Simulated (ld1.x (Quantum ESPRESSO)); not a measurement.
# Pseudopotential generation for Fm: PAW, LDA (PZ)

Do these settings give a usable potential? It is generated, then checked for transferability, scattering, ghosts and hardness.

The numbers are computed with ld1.x (Quantum ESPRESSO) 7.5 (LDA (PZ), fully relativistic, spin-unpolarised reference atom).

**1. Starting point**

The settings as typed:

```
element                 : fermium (Fm, Z = 100)
type                    : PAW
frozen core             : [Xe] 4f14 5d10 5f11
valence charge          : 11
reference configuration : 6s2 6p6 6d1 7s0.5 7p0 (charge +1.5)
partial waves           : 6s (bound): rcut 1.80, rcutus 2.00 bohr; 7s (bound): rcut 1.80, rcutus 2.00 bohr; 6p (bound): rcut 2.50, rcutus 2.65 bohr; 7p (bound, empty): rcut 2.50, rcutus 2.65 bohr; 6d (bound): rcut 1.90, rcutus 2.55 bohr; 6d channel at 1.85 Ry: rcut 1.90, rcutus 2.55 bohr
local potential         : all-electron potential smoothed inside 2.15 bohr (lloc = -1)
core correction         : a·sin(br)/r model core inside 1.55 bohr
augmentation charge     : BESSEL, radius 2.00 bohr
```

The nodes and maxima of the atom's own shells, from an earlier all-electron run, set the scale for the radii.

All-electron outer shells of the reference configuration (LDA (PZ), scalar-relativistic, ld1.x):

| shell | level (eV) | outermost node (bohr) | outermost maximum (bohr) |
| --- | --- | --- | --- |
| 6s | -75.21 | 0.66 | 1.13 |
| 6p | -38.97 | 0.76 | 1.38 |
| 5f | -20.45 | 0.37 | 0.82 |
| 7s | -13.92 | 1.47 | 2.84 |
| 6d | -11.30 | 0.90 | 2.05 |
| 7p | -8.30 | 1.90 | 3.84 |
| 6f | -2.51 | 1.55 | 6.74 |

**2. Generation**

Contents of Fm.in:

```
 &input
   title='Fm', zed=100., rel=2, dft='PZ', iswitch=3,
   config='[Rn] 5f11 6d1 7s0.5 7p0', rel_dist='average',
   nld=5, rlderiv=2.90, eminld=-8.0, emaxld=5.0, deld=0.04
 /
 &inputp
   pseudotype=3, lpaw=.true., tm=.true., lloc=-1, rcloc=2.15,
   nlcc=.true., rcore=1.55,
   which_augfun='BESSEL', rmatch_augfun=2.00,
   file_pseudopw='Fm.UPF', file_wfcaegen='ae.wfc', file_wfcncgen='nc.wfc', file_beta='beta', file_chi='chi', file_wfcusgen='us.wfc'
 /
6
6S  1  0   2.00   0.00  1.80  2.00  0.0
7S  2  0   0.50   0.00  1.80  2.00  0.0
6P  2  1   6.00   0.00  2.50  2.65  0.0
7P  3  1   0.00   0.00  2.50  2.65  0.0
6D  3  2   1.00   0.00  1.90  2.55  0.0
6D  3  2   0.00   1.85  1.90  2.55  0.0
 &test
   configts(1)='6s2 6p6 6d1 7s0.5 7p0'
 /
```

Command:

```sh
$ ld1.x < Fm.in > Fm.out
```

Output in Fm.out (without the banner and most projector matrices):

```text
     Program LD1 v.7.5
     --------------------------- All-electron run ----------------------------

     Fm
     dirac relativistic calculation

     atomic number is100.00
     dft =PZ   lsd =0 sic =0 latt =0  beta=0.20 tr2=1.0E-14
     Exchange-correlation= PZ
                           (   1   1   0   0   0   0   0)
     mesh =1297 r(mesh) =  98.97129 a.u. xmin = -7.00 dx = 0.01250
     1 Ry =  13.60569312 eV, c = 137.03599908

     n l j   nl                  e(Ry)          e(Ha)          e(eV)
     Spin orbit split results
     1 0 0.5 1S 1( 2.00)    -10472.1119     -5236.0559   -142480.3403
     2 0 0.5 2S 1( 2.00)     -2021.4782     -1010.7391    -27503.6115
     2 1 0.5 2P 1( 2.00)     -1953.6096      -976.8048    -26580.2125
     2 1 1.5 2P 1( 4.00)     -1523.6279      -761.8139    -20730.0133
     3 0 0.5 3S 1( 2.00)      -524.1593      -262.0797     -7131.5512
     3 1 0.5 3P 1( 2.00)      -493.4735      -246.7367     -6714.0484
     3 1 1.5 3P 1( 4.00)      -392.2364      -196.1182     -5336.6476
     4 0 0.5 4S 1( 2.00)      -140.5013       -70.2507     -1911.6181
     4 1 0.5 4P 1( 2.00)      -126.3900       -63.1950     -1719.6236
     4 1 1.5 4P 1( 4.00)       -98.8865       -49.4433     -1345.4199
     3 2 1.5 3D 1( 4.00)      -345.5907      -172.7953     -4702.0005
     3 2 2.5 3D 1( 6.00)      -326.1656      -163.0828     -4437.7092
     5 0 0.5 5S 1( 2.00)       -33.1857       -16.5928      -451.5140
     5 1 0.5 5P 1( 2.00)       -27.3726       -13.6863      -372.4232
     5 1 1.5 5P 1( 4.00)       -20.1960       -10.0980      -274.7810
     4 2 1.5 4D 1( 4.00)       -77.0611       -38.5305     -1048.4695
     4 2 2.5 4D 1( 6.00)       -72.1882       -36.0941      -982.1706
     6 0 0.5 6S 1( 2.00)        -5.4926        -2.7463       -74.7300
     5 2 1.5 5D 1( 4.00)       -11.8062        -5.9031      -160.6320
     5 2 2.5 5D 1( 6.00)       -10.7453        -5.3726      -146.1966
     4 3 2.5 4F 1( 6.00)       -43.3987       -21.6993      -590.4694
     4 3 3.5 4F 1( 8.00)       -42.0448       -21.0224      -572.0490
     6 1 0.5 6P 1( 2.00)        -3.7462        -1.8731       -50.9694
     6 1 1.5 6P 1( 4.00)        -2.6076        -1.3038       -35.4776
     5 3 2.5 5F 1( 4.71)        -1.5697        -0.7848       -21.3567
     5 3 3.5 5F 1( 6.29)        -1.4173        -0.7087       -19.2834
     6 2 1.5 6D 1( 0.40)        -0.8703        -0.4351       -11.8410
     6 2 2.5 6D 1( 0.60)        -0.8069        -0.4034       -10.9781
     7 0 0.5 7S 1( 0.50)        -1.0224        -0.5112       -13.9103
     7 1 0.5 7P 1( 0.00)        -0.7040        -0.3520        -9.5790
     7 1 1.5 7P 1( 0.00)        -0.5824        -0.2912        -7.9237
     Averaged results
     1 0     1S 1( 2.00)    -10472.1119     -5236.0559   -142480.3403
     2 0     2S 1( 2.00)     -2021.4782     -1010.7391    -27503.6115
     2 1     2P 1( 6.00)     -1666.9551      -833.4776    -22680.0797
     3 0     3S 1( 2.00)      -524.1593      -262.0797     -7131.5512
     3 1     3P 1( 6.00)      -425.9821      -212.9910     -5795.7812
     4 0     4S 1( 2.00)      -140.5013       -70.2507     -1911.6181
     4 1     4P 1( 6.00)      -108.0544       -54.0272     -1470.1545
     3 2     3D 1(10.00)      -333.9356      -166.9678     -4543.4257
     5 0     5S 1( 2.00)       -33.1857       -16.5928      -451.5140
     5 1     5P 1( 6.00)       -22.5882       -11.2941      -307.3284
     4 2     4D 1(10.00)       -74.1374       -37.0687     -1008.6901
     6 0     6S 1( 2.00)        -5.4926        -2.7463       -74.7300
     5 2     5D 1(10.00)       -11.1696        -5.5848      -151.9708
     4 3     4F 1(14.00)       -42.6251       -21.3125      -579.9434
     6 1     6P 1( 6.00)        -2.9871        -1.4936       -40.6416
     5 3     5F 1(11.00)        -1.4826        -0.7413       -20.1720
     6 2     6D 1( 1.00)        -0.8322        -0.4161       -11.3233
     7 0     7S 1( 0.50)        -1.0224        -0.5112       -13.9103
     7 1     7P 1( 0.00)        -0.6229        -0.3115        -8.4755

     final scf error:  5.3E-15 reached in  32 iterations

     Etot =  -69810.840990 Ry,  -34905.420495 Ha, -949824.879173 eV

     Ekin =   90513.161204 Ry,   45256.580602 Ha, 1231494.294937 eV
     Encl = -184844.292026 Ry,  -92422.146013 Ha,-2514934.712850 eV
     Eh   =   25607.976625 Ry,   12803.988313 Ha,  348414.271462 eV
     Exc  =   -1087.686793 Ry,    -543.843397 Ha,  -14798.732723 eV

     normalization and overlap integrals

     s(1S/1S) =  1.000000  <r> =   0.0120  <r2> =    0.0002  r(max) =   0.0069
     s(2S/2S) =  1.000000  <r> =   0.0494  <r2> =    0.0030  r(max) =   0.0421
     s(2P/2P) =  1.000000  <r> =   0.0395  <r2> =    0.0020  r(max) =   0.0300
     s(2P/2P) =  1.000000  <r> =   0.0509  <r2> =    0.0032  r(max) =   0.0396
     s(3S/3S) =  1.000000  <r> =   0.1293  <r2> =    0.0193  r(max) =   0.1203
     s(3P/3P) =  1.000000  <r> =   0.1208  <r2> =    0.0172  r(max) =   0.1116
     s(3P/3P) =  1.000000  <r> =   0.1412  <r2> =    0.0232  r(max) =   0.1313
     s(4S/4S) =  1.000000  <r> =   0.2789  <r2> =    0.0880  r(max) =   0.2678
     s(4P/4P) =  1.000000  <r> =   0.2760  <r2> =    0.0869  r(max) =   0.2611
     s(4P/4P) =  1.000000  <r> =   0.3150  <r2> =    0.1128  r(max) =   0.2996
     s(3D/3D) =  1.000000  <r> =   0.1211  <r2> =    0.0172  r(max) =   0.0997
     s(3D/3D) =  1.000000  <r> =   0.1270  <r2> =    0.0188  r(max) =   0.1049
     s(5S/5S) =  1.000000  <r> =   0.5662  <r2> =    0.3588  r(max) =   0.5460
     s(5P/5P) =  1.000000  <r> =   0.5834  <r2> =    0.3826  r(max) =   0.5528
     s(5P/5P) =  1.000000  <r> =   0.6653  <r2> =    0.4971  r(max) =   0.6265
     s(4D/4D) =  1.000000  <r> =   0.3086  <r2> =    0.1097  r(max) =   0.2850
     s(4D/4D) =  1.000000  <r> =   0.3197  <r2> =    0.1175  r(max) =   0.2959
     s(6S/6S) =  1.000000  <r> =   1.2420  <r2> =    1.7247  r(max) =   1.1415
     s(5D/5D) =  1.000000  <r> =   0.7266  <r2> =    0.5998  r(max) =   0.6669
     s(5D/5D) =  1.000000  <r> =   0.7545  <r2> =    0.6467  r(max) =   0.6923
     s(4F/4F) =  1.000000  <r> =   0.3023  <r2> =    0.1062  r(max) =   0.2484
     s(4F/4F) =  1.000000  <r> =   0.3076  <r2> =    0.1098  r(max) =   0.2515
     s(6P/6P) =  1.000000  <r> =   1.3797  <r2> =    2.1431  r(max) =   1.2304
     s(6P/6P) =  1.000000  <r> =   1.6499  <r2> =    3.0711  r(max) =   1.4475
     s(5F/5F) =  1.000000  <r> =   1.0592  <r2> =    1.3685  r(max) =   0.8145
     s(5F/5F) =  1.000000  <r> =   1.0952  <r2> =    1.4716  r(max) =   0.8351
     s(6D/6D) =  1.000000  <r> =   2.5293  <r2> =    7.4568  r(max) =   2.0034
     s(6D/6D) =  1.000000  <r> =   2.6818  <r2> =    8.3747  r(max) =   2.1061
     s(7S/7S) =  1.000000  <r> =   3.2162  <r2> =   11.5548  r(max) =   2.8429
     s(7P/7P) =  1.000000  <r> =   3.8740  <r2> =   16.8075  r(max) =   3.4292
     s(7P/7P) =  1.000000  <r> =   4.4832  <r2> =   22.4587  r(max) =   4.0343

     ------------------------ End of All-electron run ------------------------

     --------------------- Generating PAW atomic setup --------------------

      Generating local potential from pseudized AE potential:
      Matching radius rcloc =   2.1500

      Local pseudo, rcloc= 2.159 Estimated cut-off energy=     5.13 Ry

      Computing core charge for nlcc:

       r > 1.56 : true rho core
       r < 1.56 : rho core = a sin(br)/r    a=   5.37  b=   1.69

      Integrated core pseudo-charge :   6.90

     Fully relativistic calculation: |psi|^2

     Wfc 6S LC norm =  0.99958385 SC norm =  0.00041613 missing  0.00000002
     Speed at rcutus      0.606 a.u.,  v/c =  0.004420,  (v/c)^2 = -0.00001953

     Wfc 7S LC norm =  0.99994058 SC norm =  0.00005662 missing  0.00000280
     Speed at rcutus      0.630 a.u.,  v/c =  0.004600,  (v/c)^2 =  0.00002116

     Wfc 6P LC norm =  0.99966567 SC norm =  0.00033429 missing  0.00000004
     Speed at rcutus      0.285 a.u.,  v/c =  0.002083,  (v/c)^2 = -0.00000434

     Wfc 6P LC norm =  0.99976861 SC norm =  0.00023090 missing  0.00000049
     Speed at rcutus      0.304 a.u.,  v/c =  0.002216,  (v/c)^2 = -0.00000491

     Wfc 7P LC norm =  0.99995932 SC norm =  0.00004028 missing  0.00000040
     Speed at rcutus      0.545 a.u.,  v/c =  0.003978,  (v/c)^2 =  0.00001583

     Wfc 7P LC norm =  0.99996781 SC norm =  0.00002843 missing  0.00000377
     Speed at rcutus      0.360 a.u.,  v/c =  0.002629,  (v/c)^2 =  0.00000691

     Wfc 6D LC norm =  0.99990847 SC norm =  0.00009148 missing  0.00000006
     Speed at rcutus      0.662 a.u.,  v/c =  0.004828,  (v/c)^2 =  0.00002331

     Wfc 6D LC norm =  0.99991996 SC norm =  0.00007506 missing  0.00000498
     Speed at rcutus      0.686 a.u.,  v/c =  0.005005,  (v/c)^2 =  0.00002505
      Wfc-us  6S rcutus= 2.003  Estimated cut-off energy=    13.93 Ry
      Wfc-us  7S rcutus= 2.003  Estimated cut-off energy=    27.98 Ry
      Wfc-us  6P rcutus= 2.637  Estimated cut-off energy=    12.85 Ry
      Wfc-us  6P rcutus= 2.637  Estimated cut-off energy=    12.37 Ry
      Wfc-us  7P rcutus= 2.637  Estimated cut-off energy=     9.85 Ry
      Wfc-us  7P rcutus= 2.637  Estimated cut-off energy=    23.05 Ry
      Wfc-us  6D rcutus= 2.572  Estimated cut-off energy=    17.26 Ry
      Wfc-us  6D rcutus= 2.572  Estimated cut-off energy=    17.13 Ry
      Wfc-us  6D rcutus= 2.572  Estimated cut-off energy=    31.42 Ry
      Wfc-us  6D rcutus= 2.572  Estimated cut-off energy=    30.64 Ry

     Required augmentation: BESSEL   radius:    2.000000
     Suggested rho cutoff for augmentation:  24.74 Ry

     Estimated PAW energy =-1148.577579 Ryd

     The PAW screened D coefficients
     6.00969     3.59275     0.00000     0.00000     0.00000     0.00000
     0.00000     0.00000     0.00000     0.00000
     3.59275     1.77961     0.00000     0.00000     0.00000     0.00000
     0.00000     0.00000     0.00000     0.00000
     0.00000     0.00000    -1.98641     0.00000    -0.58126     0.00000
     0.00000     0.00000     0.00000     0.00000
     0.00000     0.00000     0.00000     0.20263     0.00000     1.16079
     0.00000     0.00000     0.00000     0.00000
     0.00000     0.00000    -0.58126     0.00000     0.08408     0.00000
     0.00000     0.00000     0.00000     0.00000
     0.00000     0.00000     0.00000     1.16079     0.00000     0.79406
     0.00000     0.00000     0.00000     0.00000
     0.00000     0.00000     0.00000     0.00000     0.00000     0.00000
     0.13425     0.00000     0.37362     0.00000
     0.00000     0.00000     0.00000     0.00000     0.00000     0.00000
     0.00000     0.18890     0.00000     0.35627
     0.00000     0.00000     0.00000     0.00000     0.00000     0.00000
     0.37362     0.00000     0.06537     0.00000
     0.00000     0.00000     0.00000     0.00000     0.00000     0.00000
     0.00000     0.35627     0.00000     0.22061

     The PAW descreened D coefficients (US)
     1.82667     0.72349     0.00000     0.00000     0.00000     0.00000
     0.00000     0.00000     0.00000     0.00000
     0.72349     0.02465     0.00000     0.00000     0.00000     0.00000
     0.00000     0.00000     0.00000     0.00000
     0.00000     0.00000     2.98216     0.00000     1.40823     0.00000
     0.00000     0.00000     0.00000     0.00000
     0.00000     0.00000     0.00000     1.63975     0.00000    -0.62426
     0.00000     0.00000     0.00000     0.00000
     0.00000     0.00000     1.40823     0.00000     0.42580     0.00000
     0.00000     0.00000     0.00000     0.00000
     0.00000     0.00000     0.00000    -0.62426     0.00000    -1.32411
     0.00000     0.00000     0.00000     0.00000
     0.00000     0.00000     0.00000     0.00000     0.00000     0.00000
     0.28221     0.00000    -0.45215     0.00000
     0.00000     0.00000     0.00000     0.00000     0.00000     0.00000
     0.00000     0.14527     0.00000    -0.29456
     0.00000     0.00000     0.00000     0.00000     0.00000     0.00000
    -0.45215     0.00000    -2.12511     0.00000
     0.00000     0.00000     0.00000     0.00000     0.00000     0.00000
     0.00000    -0.29456     0.00000    -1.36394

     ------------------- End of pseudopotential generation -------------------

     [... the all-electron block is printed once more ...]


     Computing logarithmic derivative in   2.89678
     Computing logarithmic derivative in   2.89678
     Computing the partial wave expansion
     R is outside the sphere for l=    0 j= 0.50
     R is outside the sphere for l=    0 j= 0.50
     R is outside the sphere for l=    1 j= 0.50
     R is outside the sphere for l=    1 j= 0.50
     R is outside the sphere for l=    1 j= 1.50
     R is outside the sphere for l=    1 j= 1.50
     R is outside the sphere for l=    2 j= 1.50
     R is outside the sphere for l=    2 j= 1.50
     R is outside the sphere for l=    2 j= 2.50
     R is outside the sphere for l=    2 j= 2.50

     ---------------------- Testing the pseudopotential ----------------------

     Fm
     dirac relativistic calculation

     atomic number is100.00   valence charge is 11.00
     dft = SLA  PZ   NOGX NOGC   lsd =0 sic =0 latt =0  beta=0.20 tr2=1.0E-14
     mesh =1297 r(mesh) =  98.97129 xmin = -7.00 dx = 0.01250

     n l  j  nl             e AE (Ry)       e PS (Ry)    De AE-PS (Ry)
     1 0 0.5 6S   1( 2.00)       -5.49256       -5.49255       -0.00000
     2 1 0.5 6P   1( 2.00)       -3.74619       -3.74618       -0.00001
     2 1 1.5 6P   1( 4.00)       -2.60756       -2.60756       -0.00000
     3 2 1.5 6D   1( 0.40)       -0.87030       -0.87030       -0.00000
     3 2 2.5 6D   1( 0.60)       -0.80688       -0.80688        0.00000
     2 0 0.5 7S   1( 0.50)       -1.02239       -1.02239       -0.00000
     3 1 0.5 7P   1( 0.00)       -0.70405       -0.70404       -0.00000
     3 1 1.5 7P   1( 0.00)       -0.58238       -0.58238        0.00000

     eps = 7.6E-16  iter =  4

     Etot =  -69810.840990 Ry,  -34905.420495 Ha, -949824.879173 eV
     Etotps = -1148.577577 Ry,    -574.288789 Ha,  -15627.194043 eV

     Ekin =     218.902844 Ry,     109.451422 Ha,    2978.324920 eV
     Encl =    -328.922655 Ry,    -164.461328 Ha,   -4475.220708 eV
     Ehrt =      49.129053 Ry,      24.564527 Ha,     668.434822 eV
     Ecxc =   -1087.686819 Ry,    -543.843410 Ha,  -14798.733076 eV
     (Ecc =      -7.213378 Ry,      -3.606689 Ha,     -98.143011 eV)

     ---------------------- End of pseudopotential test ----------------------
```

Run time: 3.6 s. Hardware: 1 thread, shared host. This counts the later configuration tests of the new file too.

(Part 1 of 2 ends here.)
